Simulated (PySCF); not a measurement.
**[Ac(H2O)3]3+: forces at shaken geometries**

Aim: move all atoms of relaxed [Ac(H2O)3]3+ at random and read energies and forces. It is a constructed species; whether it can be made isn't addressed.

Program: PySCF 2.14.0. Level of theory: PBE0, Ac Stuttgart RSC 1997 with ECP60, O def2-SVP, H def2-SVP; scalar-relativistic core potentials, no spin–orbit coupling. These are calculated values, not measurements.

3 further runs of the same task are left out: 2 for a known fault of the program, 1 that didn't finish.

### Step 1. The starting structure

10 atoms, charge 3, spin multiplicity 1.

Bond lengths: Ac1–O2 2.482 Å, Ac1–O5 2.482 Å, Ac1–O8 2.482 Å, O2–H3 0.984 Å, O2–H4 0.984 Å, O5–H6 0.984 Å, O5–H7 0.984 Å, O8–H9 0.984 Å, O8–H10 0.984 Å. Angles: O2–Ac1–O5 120.0°, O2–Ac1–O8 120.0°, O5–Ac1–O8 120.0°, Ac1–O2–H3 128.7°, Ac1–O2–H4 128.7°, H3–O2–H4 102.6°, Ac1–O5–H6 128.7°, Ac1–O5–H7 128.7°, H6–O5–H7 102.6°, Ac1–O8–H9 128.7°, Ac1–O8–H10 128.7°, H9–O8–H10 102.6°.

Coordinates:

```
atom    x (Å)    y (Å)    z (Å)
 Ac1   0.0000   0.0000   0.0000
  O2   2.4816   0.0000   0.0000
  H3   3.0972  -0.7478   0.1762
  H4   3.0971   0.7478  -0.1762
  O5  -1.2408   2.1492   0.0000
  H6  -0.9010   3.0561   0.1762
  H7  -2.1962   2.3083  -0.1762
  O8  -1.2408  -2.1492   0.0000
  H9  -2.1961  -2.3083   0.1762
 H10  -0.9010  -3.0561  -0.1762
```

Formal oxidation states: Ac +3. An earlier session relaxed this geometry at PBE0, Ac Stuttgart RSC 1997 with ECP60, O def2-SVP, H def2-SVP (singlet, point group D3).

Its energy there is -603.469793 Eh.

### Step 2. Atoms moved at random, σ = 0.03 Å

Contents of run.py (the lines that set the calculation):

```python
mol = gto.M(atom='''
Ac    -0.02504    -0.00300     0.01436
O      2.45642     0.01376    -0.02730
H      3.06931    -0.75509     0.15650
H      3.10716     0.76209    -0.17719
O     -1.22459     2.12806    -0.03026
H     -0.85417     3.03408     0.22678
H     -2.22275     2.28051    -0.18704
O     -1.21905    -2.12920     0.02870
H     -2.19905    -2.27662     0.18166
H     -0.88825    -3.05459    -0.18620''',
    basis={'Ac': 'Stuttgart RSC 1997', 'O': 'def2-SVP', 'H': 'def2-SVP'},
    ecp={'Ac': 'Stuttgart RSC 1997'},
    charge=3, spin=0)
mf = dft.RKS(mol, xc='PBE0')
mf.grids.atom_grid = (50, 194)  # f atoms: unpruned, at least (60, 302)
mf = mf.density_fit()  # fitting sets: Ac AutoAux, O def2-universal-JKFIT, H def2-universal-JKFIT
mf.conv_tol = 1e-08; mf.max_cycle = 55
mf.kernel(dm0)  # dm0: the density of the relaxed state
```

Run with:

```bash
OMP_NUM_THREADS=4 python run.py
```

Standard output:

```text
init E= -603.353963627188
  HOMO = -0.910822663299107  LUMO = -0.588171062750703  gap/eV = 8.77980
cycle= 1 E= -603.465001141196  delta_E= -0.111  |g|= 0.0653  |ddm|= 0.189
  HOMO = -0.878686362801466  LUMO = -0.570662098425462  gap/eV = 8.38177
cycle= 2 E= -603.464260773607  delta_E= 0.00074  |g|= 0.093  |ddm|= 0.0956
  HOMO = -0.887834659513133  LUMO = -0.570453134878964  gap/eV = 8.63639
cycle= 3 E= -603.465843476638  delta_E= -0.00158  |g|= 0.00514  |ddm|= 0.061
  HOMO = -0.887882856383448  LUMO = -0.570721159541286  gap/eV = 8.63041
cycle= 4 E= -603.465847490175  delta_E= -4.01e-06  |g|= 0.00115  |ddm|= 0.0224
  HOMO = -0.88786465651937  LUMO = -0.570759154137782  gap/eV = 8.62888
cycle= 5 E= -603.465847633204  delta_E= -1.43e-07  |g|= 0.000573  |ddm|= 0.00773
  HOMO = -0.887937337977698  LUMO = -0.570768856413256  gap/eV = 8.63059
cycle= 6 E= -603.465847689091  delta_E= -5.59e-08  |g|= 0.000153  |ddm|= 0.000452
  HOMO = -0.887931391546832  LUMO = -0.570772356009435  gap/eV = 8.63034
cycle= 7 E= -603.465847693143  delta_E= -4.05e-09  |g|= 2.37e-05  |ddm|= 0.000602
  HOMO = -0.887930657107771  LUMO = -0.570769718066398  gap/eV = 8.63039
Extra cycle  E= -603.465847693153  delta_E= -1.02e-11  |g|= 2.35e-05  |ddm|= 8.06e-05
converged SCF energy = -603.465847693153
```

Run time: 7.6 s. Hardware: 4 threads of Arm Neoverse V1, shared host.

Read off: E = -603.465848 Eh (+0.107 eV from the relaxed state), HOMO -24.16 eV, LUMO -15.53 eV, Mulliken charge on Ac1 +2.02 e, largest force component 1.563 eV/Å. 

| atom | Fx | Fy | Fz (eV/Å) |
| --- | --- | --- | --- |
| Ac1 | 0.375 | 0.089 | -0.040 |
| O2 | 0.976 | -0.008 | 0.106 |
| H3 | -0.428 | 0.542 | -0.162 |
| H4 | -0.575 | -0.564 | 0.079 |
| O5 | -1.017 | 1.093 | 0.234 |
| H6 | -0.694 | -0.928 | -0.417 |
| H7 | 1.563 | 0.063 | 0.219 |
| O8 | -0.657 | -1.100 | -0.177 |
| H9 | 0.780 | 0.013 | -0.087 |
| H10 | -0.324 | 0.799 | 0.244 |

### Step 3. Atoms moved at random, σ = 0.15 Å

Contents of run.py (the lines that set the calculation):

```python
mol = gto.M(atom='''
Ac     0.11983     0.07777     0.15238
O      2.42954     0.20003     0.13719
H      3.18525    -0.70130     0.02139
H      3.05714     0.87772    -0.01268
O     -1.03625     2.16063     0.02106
H     -1.03582     2.96073     0.26397
H     -2.38228     2.09892    -0.17982
O     -1.52106    -2.13571    -0.06998
H     -2.02535    -2.40595    -0.05089
H     -0.79102    -3.13284    -0.28262''',
    basis={'Ac': 'Stuttgart RSC 1997', 'O': 'def2-SVP', 'H': 'def2-SVP'},
    ecp={'Ac': 'Stuttgart RSC 1997'},
    charge=3, spin=0)
mf = dft.RKS(mol, xc='PBE0')
mf.grids.atom_grid = (50, 194)  # f atoms: unpruned, at least (60, 302)
mf = mf.density_fit()  # fitting sets: Ac AutoAux, O def2-universal-JKFIT, H def2-universal-JKFIT
mf.conv_tol = 1e-08; mf.max_cycle = 55
mf.kernel(dm0)  # dm0: the density of the relaxed state
```

Run with:

```bash
OMP_NUM_THREADS=4 python run.py
```

Standard output:

```text
init E= -602.352346339331
  HOMO = -1.02519383945694  LUMO = -0.676038377176235  gap/eV = 9.50100
cycle= 1 E= -602.784494790335  delta_E= -0.432  |g|= 0.559  |ddm|= 1.28
  HOMO = -0.730264318642917  LUMO = -0.575002484738825  gap/eV = 4.22489
cycle= 2 E= -602.695492099235  delta_E= 0.089  |g|= 0.879  |ddm|= 0.885
  HOMO = -0.852377427444782  LUMO = -0.572925440423526  gap/eV = 7.60428
cycle= 3 E= -602.844637340738  delta_E= -0.149  |g|= 0.0655  |ddm|= 0.581
  HOMO = -0.850064314679091  LUMO = -0.574362963342581  gap/eV = 7.50222
cycle= 4 E= -602.845388586955  delta_E= -0.000751  |g|= 0.0199  |ddm|= 0.103
  HOMO = -0.848214676916712  LUMO = -0.575000149416985  gap/eV = 7.43455
cycle= 5 E= -602.845444520551  delta_E= -5.59e-05  |g|= 0.00949  |ddm|= 0.031
  HOMO = -0.849063647782085  LUMO = -0.575071742262011  gap/eV = 7.45570
cycle= 6 E= -602.845460823909  delta_E= -1.63e-05  |g|= 0.00209  |ddm|= 0.0148
  HOMO = -0.849027593251549  LUMO = -0.575063759855125  gap/eV = 7.45494
cycle= 7 E= -602.845461568003  delta_E= -7.44e-07  |g|= 0.00036  |ddm|= 0.00353
  HOMO = -0.849112969464741  LUMO = -0.575055927195401  gap/eV = 7.45747
cycle= 8 E= -602.845461585664  delta_E= -1.77e-08  |g|= 0.000209  |ddm|= 0.00186
  HOMO = -0.849095611510073  LUMO = -0.575056318229621  gap/eV = 7.45699
cycle= 9 E= -602.845461593609  delta_E= -7.95e-09  |g|= 3.74e-05  |ddm|= 0.000163
  HOMO = -0.849099448529284  LUMO = -0.575056250444684  gap/eV = 7.45710
Extra cycle  E= -602.845461593317  delta_E= 2.92e-10  |g|= 5.58e-05  |ddm|= 0.000226
converged SCF energy = -602.845461593317
```

Wall time 7.9 s (4 threads of Arm Neoverse V1, shared host).

It gives: E = -602.845462 Eh (+16.989 eV from the relaxed state), HOMO -23.11 eV, LUMO -15.65 eV, Mulliken charge on Ac1 +2.03 e, largest force component 95.617 eV/Å. 

| atom | Fx | Fy | Fz (eV/Å) |
| --- | --- | --- | --- |
| Ac1 | -2.108 | -0.878 | 0.068 |
| O2 | 2.774 | -5.726 | -0.494 |
| H3 | -2.887 | 3.341 | 0.626 |
| H4 | 1.725 | 2.381 | -0.247 |
| O5 | -6.064 | -11.604 | -3.935 |
| H6 | 0.526 | 11.444 | 3.330 |
| H7 | 5.119 | 0.407 | 0.622 |
| O8 | 95.617 | 44.221 | -4.470 |
| H9 | -91.141 | -47.828 | 3.579 |
| H10 | -3.560 | 4.241 | 0.921 |

### Step 4. Atoms moved at random, σ = 0.06 Å

Contents of run.py (the lines that set the calculation):

```python
mol = gto.M(atom='''
Ac    -0.00596    -0.01965    -0.00604
O      2.51759     0.00430    -0.02020
H      3.09850    -0.77215     0.17751
H      3.03188     0.72585    -0.13236
O     -1.28750     2.10153     0.00680
H     -0.86469     3.00197     0.15620
H     -2.09462     2.33472    -0.19337
O     -1.24781    -2.09490     0.01335
H     -2.23402    -2.34436     0.15567
H     -0.91338    -2.93731    -0.15756''',
    basis={'Ac': 'Stuttgart RSC 1997', 'O': 'def2-SVP', 'H': 'def2-SVP'},
    ecp={'Ac': 'Stuttgart RSC 1997'},
    charge=3, spin=0)
mf = dft.RKS(mol, xc='PBE0')
mf.grids.atom_grid = (50, 194)  # f atoms: unpruned, at least (60, 302)
mf = mf.density_fit()  # fitting sets: Ac AutoAux, O def2-universal-JKFIT, H def2-universal-JKFIT
mf.conv_tol = 1e-08; mf.max_cycle = 55
mf.kernel(dm0)  # dm0: the density of the relaxed state
```

Run with:

```bash
OMP_NUM_THREADS=4 python run.py
```

Standard output:

```text
init E= -603.597560104701
  HOMO = -0.865187297798902  LUMO = -0.558826280492038  gap/eV = 8.33651
cycle= 1 E= -603.434639353541  delta_E= 0.163  |g|= 0.0767  |ddm|= 0.317
  HOMO = -0.903141580637888  LUMO = -0.576504821294542  gap/eV = 8.88824
cycle= 2 E= -603.434514773447  delta_E= 0.000125  |g|= 0.085  |ddm|= 0.116
  HOMO = -0.891924478896689  LUMO = -0.577421133107975  gap/eV = 8.55807
cycle= 3 E= -603.435795162503  delta_E= -0.00128  |g|= 0.0136  |ddm|= 0.0625
  HOMO = -0.893320273686357  LUMO = -0.577404423388202  gap/eV = 8.59651
cycle= 4 E= -603.435827005086  delta_E= -3.18e-05  |g|= 0.00149  |ddm|= 0.0133
  HOMO = -0.893037952809193  LUMO = -0.577339115246737  gap/eV = 8.59060
cycle= 5 E= -603.435827358834  delta_E= -3.54e-07  |g|= 0.000565  |ddm|= 0.00295
  HOMO = -0.893068472802425  LUMO = -0.577331416764427  gap/eV = 8.59164
cycle= 6 E= -603.435827406103  delta_E= -4.73e-08  |g|= 9.51e-05  |ddm|= 0.00104
  HOMO = -0.893057314303845  LUMO = -0.57733297921374  gap/eV = 8.59130
cycle= 7 E= -603.435827407378  delta_E= -1.28e-09  |g|= 5.12e-05  |ddm|= 0.000103
  HOMO = -0.8930709342132  LUMO = -0.577333183546493  gap/eV = 8.59166
Extra cycle  E= -603.435827406949  delta_E= 4.29e-10  |g|= 7.09e-05  |ddm|= 0.000104
converged SCF energy = -603.435827406949
```

Run time: 7.7 s. Hardware: 4 threads of Arm Neoverse V1, shared host.

Result: E = -603.435827 Eh (+0.924 eV from the relaxed state), HOMO -24.30 eV, LUMO -15.71 eV, Mulliken charge on Ac1 +2.05 e, largest force component 8.612 eV/Å. 

```csv
atom,Fx,Fy,Fz (eV/Å)
Ac1,0.298,0.348,0.004
O2,-3.889,-4.925,0.906
H3,0.107,0.549,-0.166
H4,3.627,4.355,-0.708
O5,8.612,-0.942,1.995
H6,-0.273,-0.820,-0.017
H7,-8.286,1.907,-1.990
O8,-3.146,2.067,0.786
H9,1.356,0.741,-0.122
H10,1.595,-3.281,-0.687
```

### Step 5. Results

| σ (Å) | energy rise (eV) | harmonic estimate −½ F·u (eV) | largest force component (eV/Å) |
| --- | --- | --- | --- |
| 0.03 | 0.107 | 0.108 | 1.56 |
| 0.15 | 16.989 | 21.722 | 95.62 |
| 0.06 | 0.924 | 0.992 | 8.61 |

Every displacement raises the energy. The bases are small and lack diffuse functions. Spin–orbit coupling is left out.
